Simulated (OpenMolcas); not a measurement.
# F: a chain of runs

Wanted: a series of 9 runs (ROHF/6-31G*, CASSCF(7,4)/6-31G*, CASPT2(7,4)/6-31G*, CASPT2[IPEA 0](7,4)/6-31G*, SC-NEVPT2(7,4)/6-31G*, PC-NEVPT2(7,4)/6-31G*, MC-PDFT[tPBE](7,4)/6-31G*, MC-PDFT[ftPBE](7,4)/6-31G*, and more) of F. 

Program for the calculation: OpenMolcas 26.06.

88 further runs of the same task are left out: 88 set aside as unsound or not needed.

### Step 1. A single-point energy at ROHF/6-31G(d) (spherical functions) (run 1)

The input, step1.input:

```
&gateway
baslib=$CurrDir
coord
1
angstrom
F        0.000000       0.000000       0.000000
basis=6-31Gs
group=NoSym
&seward
&scf
uhf
spin=2
prorbitals=1 2
&rasscf
fileorb=$Project.UnaOrb
spin=2
nactel=1 0 0
inactive=4
ras2=1
outorbitals=Canonical
orblisting=Nothing
```

The basis set 6-31G* is read from a file made from the Basis Set Exchange's data (not shown).

Command:

```bash
$ export MOLCAS_MEM=1860
$ pymolcas step1.input > step1.log
```

Standard output:

```text
--- Start Module: gateway ---

                                              &GATEWAY

                       available to each process: 1.9 GB of memory, 1 thread

 Basis Set     1 Label: F.6-31GS
 Basis set is read from library:.
 basistype.tbl is not found

++    Symmetry information:
      ---------------------

                    Character Table for C1

                             E
                    a        1  x, y, xy, Rz, z, xz, Ry, yz, Rx, I
--

++    Basis set information:
      ----------------------

      Basis set label: F.6-31GS.........

      Electronic valence basis set:
      ------------------
      Associated Effective Charge   9.000000 au
      Associated Actual Charge      9.000000 au
      Nuclear Model: Point charge

      Shell  nPrim  nBasis  Cartesian Spherical Contaminant
         s      10       3        X
         p       4       2        X
         d       1       1                 X
--

++    Molecular structure info:
      -------------------------

                    ************************************************
                    **** Cartesian Coordinates / bohr, angstrom ****
                    ************************************************

     Center  Label                x              y              z                     x              y              z
        1      F1               0.000000       0.000000       0.000000              0.000000       0.000000       0.000000
--

            Nuclear Potential Energy              0.00000000 au

--- Stop Module: gateway /rc=_RC_ALL_IS_WELL_ ---

--- Start Module: seward ---

                                              &SEWARD

                       available to each process: 1.9 GB of memory, 1 thread

               SEWARD will generate:
                  Multipole Moment integrals up to order  2
                  Kinetic Energy integrals
                  Nuclear Attraction integrals (point charge)
                  One-Electron Hamiltonian integrals
                  Velocity integrals
                  Orbital angular momentum around (  0.0000   0.0000   0.0000 )
                  Velocity quadrupole around (  0.0000   0.0000   0.0000 )
                  Two-Electron Repulsion integrals

                   Integrals are discarded if absolute value <: 1.00E-14
                   Integral cutoff threshold is set to       <: 1.00E-16

            Nuclear Potential Energy              0.00000000 au

      Basis set specifications :
      Symmetry species         a
      Basis functions           14

--- Stop Module: seward /rc=_RC_ALL_IS_WELL_ ---
--- Module seward spent 1 second ---

--- Start Module: scf ---

                                                &SCF

                       available to each process: 1.9 GB of memory, 1 thread

++    Input section:
      --------------

      Header of the integral files:

      Cartesian coordinates in angstrom:
      -----------------------------------------------------
      No.  Label        X            Y            Z
      -----------------------------------------------------
       1   F1         0.00000000   0.00000000   0.00000000
      -----------------------------------------------------
      Nuclear repulsion energy =    0.00000000
--

++    Orbital specifications:
      -----------------------

      Symmetry species               1
                                     a
      Frozen orbitals                0
      Occupied orbitals alpha        5
      Occupied orbitals beta         4
      Secondary orbitals alpha       9
      Secondary orbitals beta       10
      Deleted orbitals               0
      Total number of orbitals      14
      Number of basis functions     14
--

      Molecular charge                           0.000

++    Optimization specifications:
      ----------------------------

      SCF Algorithm: Conventional USCF
      D(i)-D(i-1) density differences are used
      Number of density matrices in core                 5
      Maximum number of NDDO SCF iterations            400
      Maximum number of HF SCF iterations              400
      Threshold for SCF energy change             1.00E-09
      Threshold for density matrix                1.00E-04
      Threshold for Fock matrix                   1.50E-04
      Threshold for linear dependence             1.00E-09
      Threshold at which DIIS is turned on        1.50E-01
      Maximum depth in the DIIS procedure                5
      Maximum depth in the BFGS Hessian update          30
      Threshold at which QNR/C2DIIS is turned on  7.50E-02
      Threshold for Norm(delta) (QNR/C2DIIS)      1.00E-03
      All orbitals punched on: UHFORB
--

      Input vectors read from INPORB
      Orbital file label: *Guess orbitals

++ Convergence information
                               UHF SCF        iterations: Energy and convergence statistics

[... 12 lines left out ...]
       Convergence after   9 Iterations
[... 3 lines left out ...]
 *                                             SCF/KS-DFT Program, Final results                                             *
 *                                                       Final Results                                                       *
[... 108 lines left out ...]
      Title: Natural orbitals
[... 41 lines left out ...]
      Dipole Moment (debye):
[... 30 lines left out ...]
      Nuclear repulsion energy =    0.00000000
[... 15 lines left out ...]
++    Orbital specifications:
      -----------------------

      Symmetry species                           1
                                                 a
      Frozen orbitals                            0
      Inactive orbitals                          4
      Active orbitals                            1
      RAS1 orbitals                              0
      RAS2 orbitals                              1
      RAS3 orbitals                              0
      Secondary orbitals                         9
      Deleted orbitals                           0
      Number of basis functions                 14
--

++    CI expansion specifications:
      ----------------------------

      Number of CSFs                             1
      Number of determinants                     1
      Number of root(s) required                 1
      Root chosen for geometry opt.              1
      CI root used                               1

      highest root included in the CI            1
      max. size of the explicit Hamiltonian      1
--

++    Optimization specifications:
      ----------------------------

      RASSCF algorithm: Conventional
      Maximum number of macro iterations       200
      Maximum number of SX iterations          100
      Threshold for RASSCF energy            1.000E-08
      Threshold for max MO rotation          1.000E-01
      Threshold for max BLB element          1.000E-04
      Level shift parameter                  5.000E-01
      Make Quasi-Newton update
--

      The MO-coefficients are taken from the file:
      step1.UnaOrb
      Title:UHF natural orbitals

      Total molecular charge    0.00

      ************************************************************************************************************************
      *                                            Wave function control section                                             *
      ************************************************************************************************************************

                                         RASSCF iterations: Energy and convergence statistics
                                         ----------------------------------------------------

          iter iter root      energy       change     param      element    value   shift minimum  type update hh:mm:ss
 Nr of preliminary CI iterations:   1
        1   1    5    1   -99.36025693    0.00E+00  -1.10E-03    5  10 1  2.14E-03*  0.15   0.00    SX    NO    0:00:00
        2   1    4    1   -99.36026076   -3.83E-06* -2.65E-04    5  10 1  5.17E-04*  0.15   0.00    SX    NO    0:00:00
        3   1    4    1   -99.36026108   -3.23E-07*  1.04E-04    5  10 1  2.03E-04*  0.15   0.00    SX    NO    0:00:00
        4   1    3    1   -99.36026111   -2.97E-08* -2.54E-05    5  10 1  4.95E-05   0.15   0.00    SX    NO    0:00:00
        5   1    3    1   -99.36026111   -2.87E-09  -1.51E-05    5  10 1  1.98E-05   0.15   1.40    QN   YES    0:00:00
      Convergence after  5 iterations
        6   1    3    1   -99.36026111   -3.15E-10  -1.51E-05    3   7 1  2.54E-06   0.15   1.40    QN   YES    0:00:00

      ************************************************************************************************************************
                                                      Wave function printout:
                       occupation of active orbitals, and spin coupling of open shells (u,d: Spin up or down)
      ************************************************************************************************************************

      Note: transformation to natural orbitals
      has been made, which may change the order of the CSFs.

      printout of CI-coefficients larger than  0.05 for root  1
      energy=     -99.360261
      conf/sym  1     Coeff  Weight
             1  u   1.00000 1.00000

      Natural orbitals and occupation numbers for root  1
      sym 1:   1.000000

      ************************************************************************************************************************
      *                                                    Final results                                                     *
      ************************************************************************************************************************

++    Final optimization conditions:
      ------------------------------

      Average CI energy                             -99.36026111
      RASSCF energy for state  1                    -99.36026111
      Super-CI energy                                -0.00000000
      RASSCF energy change                           -0.00000000
      Max change in MO coefficients               1.488E-05
      Max non-diagonal density matrix element    -1.511E-05
      Maximum BLB matrix element                  2.535E-06
      (orbital pair   3,   7 in symmetry   1)
      Norm of electronic gradient            4.499E-06
--

      Final state energy(ies):
      ------------------------

::    RASSCF root number  1 Total energy:    -99.36026111
      Von Neumann Entropy (Root   1) =  0.50000

      Mulliken population analysis for root number:  1
      -----------------------------------------------

++    Molecular charges:
      ------------------

      Mulliken charges per centre
      ---------------------------

                F1
      Total    9.0000

      N-E     -0.0000

      Total electronic charge=    9.000000

      Total            charge=   -0.000000
--

      Expectation values of various properties for root number:  1
      -----------------------------------------------------------

++    Molecular properties:
      ---------------------

      Charge (e):
                      =   -0.0000
      Dipole Moment (debye):
      Origin of the operator (angstrom)=    0.0000    0.0000    0.0000
                   X=  3.6818E-16               Y=  9.2770E-16               Z=  6.3946E-16           Total=  1.1854E-15
      Quadrupole Moment (debye*angstrom):
      Origin of the operator (angstrom)=    0.0000    0.0000    0.0000
                  XX= -4.6840E+00              XY= -1.7082E-01              XZ=  5.9033E-02              YY= -4.0019E+00
                  YZ= -2.4968E-01              ZZ= -4.6381E+00
      In traceless form (debye*angstrom)
                  XX= -3.6400E-01              XY= -2.5623E-01              XZ=  8.8549E-02              YY=  6.5915E-01
                  YZ= -3.7452E-01              ZZ= -2.9515E-01
--

      Mulliken spin population analysis for root number:  1
      ---------------------------------------------------

++    Molecular charges:
      ------------------

      Mulliken spin population per centre
      ---------------------------

                F1
      Total    1.0000

      Total electronic spin=    1.000000
--

      Canonical orbitals are written to the RASORB file
      Natural orbitals for root   1 are written to the RASORB.1 file
      Spin density orbitals for root   1 are written to the SPDORB.1 file

--- Stop Module: rasscf /rc=_RC_ALL_IS_WELL_ ---

.##################.
.# Happy landing! #.
.##################.

    Timing: Wall=2.98 User=2.25 System=0.64
```

Run time: 3.3 s. Hardware: 1 thread of AMD EPYC 7R43 (Zen 3), shared host; peak memory 0.36 GiB.

### Step 2. The F atom: the energy at CASSCF(7,4)/6-31G(d) (spherical functions) (run 2)

The input, step2.inp:

```
&GATEWAY
 BasLib=$CurrDir
 Coord
 1
 angstrom
 F        0.000000       0.000000       0.000000
 Basis=6-31Gs
 Group=NoSym

&SEWARD

&RASSCF
 FileOrb=$CurrDir/step1.RasOrb
 Spin=2
 Nactel=7 0 0
 Inactive=1
 Ras2=4
 OrbListing=Nothing
```

The basis set 6-31G* is read from a file made from the Basis Set Exchange's data (not shown).

Run the same way, it converges to -99.36026 Eh (log not shown).

Runs 3 to 5 aren't shown in full; the table further down has their settings and results.

### Step 3. The F atom: a single-point energy at PC-NEVPT2(7,4)/6-31G(d) (spherical functions) (run 6)

The input, step6.inp:

```
&GATEWAY
BASLIB = $CurrDir
COORD
1
angstrom
F        0.000000       0.000000       0.000000
BASIS = 6-31Gs
GROUP = NoSym
&SEWARD
&RASSCF
FILEORB = $CurrDir/step2.RasOrb
SPIN = 2
NACTEL = 7 0 0
INACTIVE = 1
RAS2 = 4
ORBLISTING = Nothing
&CASPT2
PC-NEVPT2
FROZEN = 1
```

The basis set 6-31G* is read from a file made from the Basis Set Exchange's data (not shown).

Run the same way, it converges to -99.46985 Eh (log not shown).

Runs 7 to 8 aren't shown in full; the table further down has their settings and results.

### Step 4. The F atom: the energy at MRCI(7,4)/6-31G(d) (spherical functions) (run 9)

The input, step9.input:

```
>>> EXPORT MOLCAS_PRINT=2

&GATEWAY
 BasLib
 $CurrDir
 Coord
 1
 angstrom
 F        0.000000       0.000000       0.000000
 Basis
 6-31Gs
 Group
 NoSym

&SEWARD

&RASSCF
 FileOrb
 $CurrDir/step2.RasOrb
 Spin
 2
 Nactel
 7 0 0
 Inactive
 1
 Ras2
 4
 OrbListing
 Nothing

&MOTRA
 LumOrb
 Frozen
 1

&GUGA
 Electrons
 7
 Spin
 2
 Inactive
 0
 Active
 4
 CIAll
 1

&MRCI
 SDCI
```

The basis set 6-31G* is read from a file made from the Basis Set Exchange's data (not shown).

Run the same way, it converges to -99.49308 Eh (log not shown).

### Step 5. Overview of the runs

```
run                                             level   active rule  inactive  energy (Eh)  dipole moment (D) of the reference  wall time
  1                 ROHF/6-31G* (spherical functions)             –         –   -99.360261                                0.00      3.3 s
  2          CASSCF(7,4)/6-31G* (spherical functions)  full valence         1   -99.360261                                0.00      2.5 s
  3          CASPT2(7,4)/6-31G* (spherical functions)  full valence         1   -99.487836                                0.00      2.7 s
  4  CASPT2[IPEA 0](7,4)/6-31G* (spherical functions)  full valence         1   -99.489791                                0.00      2.7 s
  5       SC-NEVPT2(7,4)/6-31G* (spherical functions)  full valence         1   -99.469539                                0.00      2.6 s
  6       PC-NEVPT2(7,4)/6-31G* (spherical functions)  full valence         1   -99.469854                                0.00      2.6 s
  7   MC-PDFT[tPBE](7,4)/6-31G* (spherical functions)  full valence         1   -99.603299                                0.00      2.8 s
  8  MC-PDFT[ftPBE](7,4)/6-31G* (spherical functions)  full valence         1   -99.634097                                0.00      2.6 s
  9            MRCI(7,4)/6-31G* (spherical functions)  full valence         1   -99.493076                                0.00      2.8 s
```

### Step 6. Results

| quantity | value |
| --- | --- |
| F atom, run 9: total energy | -99.49308 Eh |
| F atom, run 9: dipole moment (CASSCF density) | 0.00 D |

**Reading.** Below the ROHF energy at the same shape and in the same basis (6-31G*): CASSCF(7,4) +0.0 mEh; CASPT2(7,4) -127.6 mEh; CASPT2[IPEA 0](7,4) -129.5 mEh; SC-NEVPT2(7,4) -109.3 mEh; PC-NEVPT2(7,4) -109.6 mEh; MRCI(7,4) -132.8 mEh. Active-space methods hold only the correlation inside their space unless a perturbation or CI step follows. All runs together took 24 s, the longest 3.3 s.
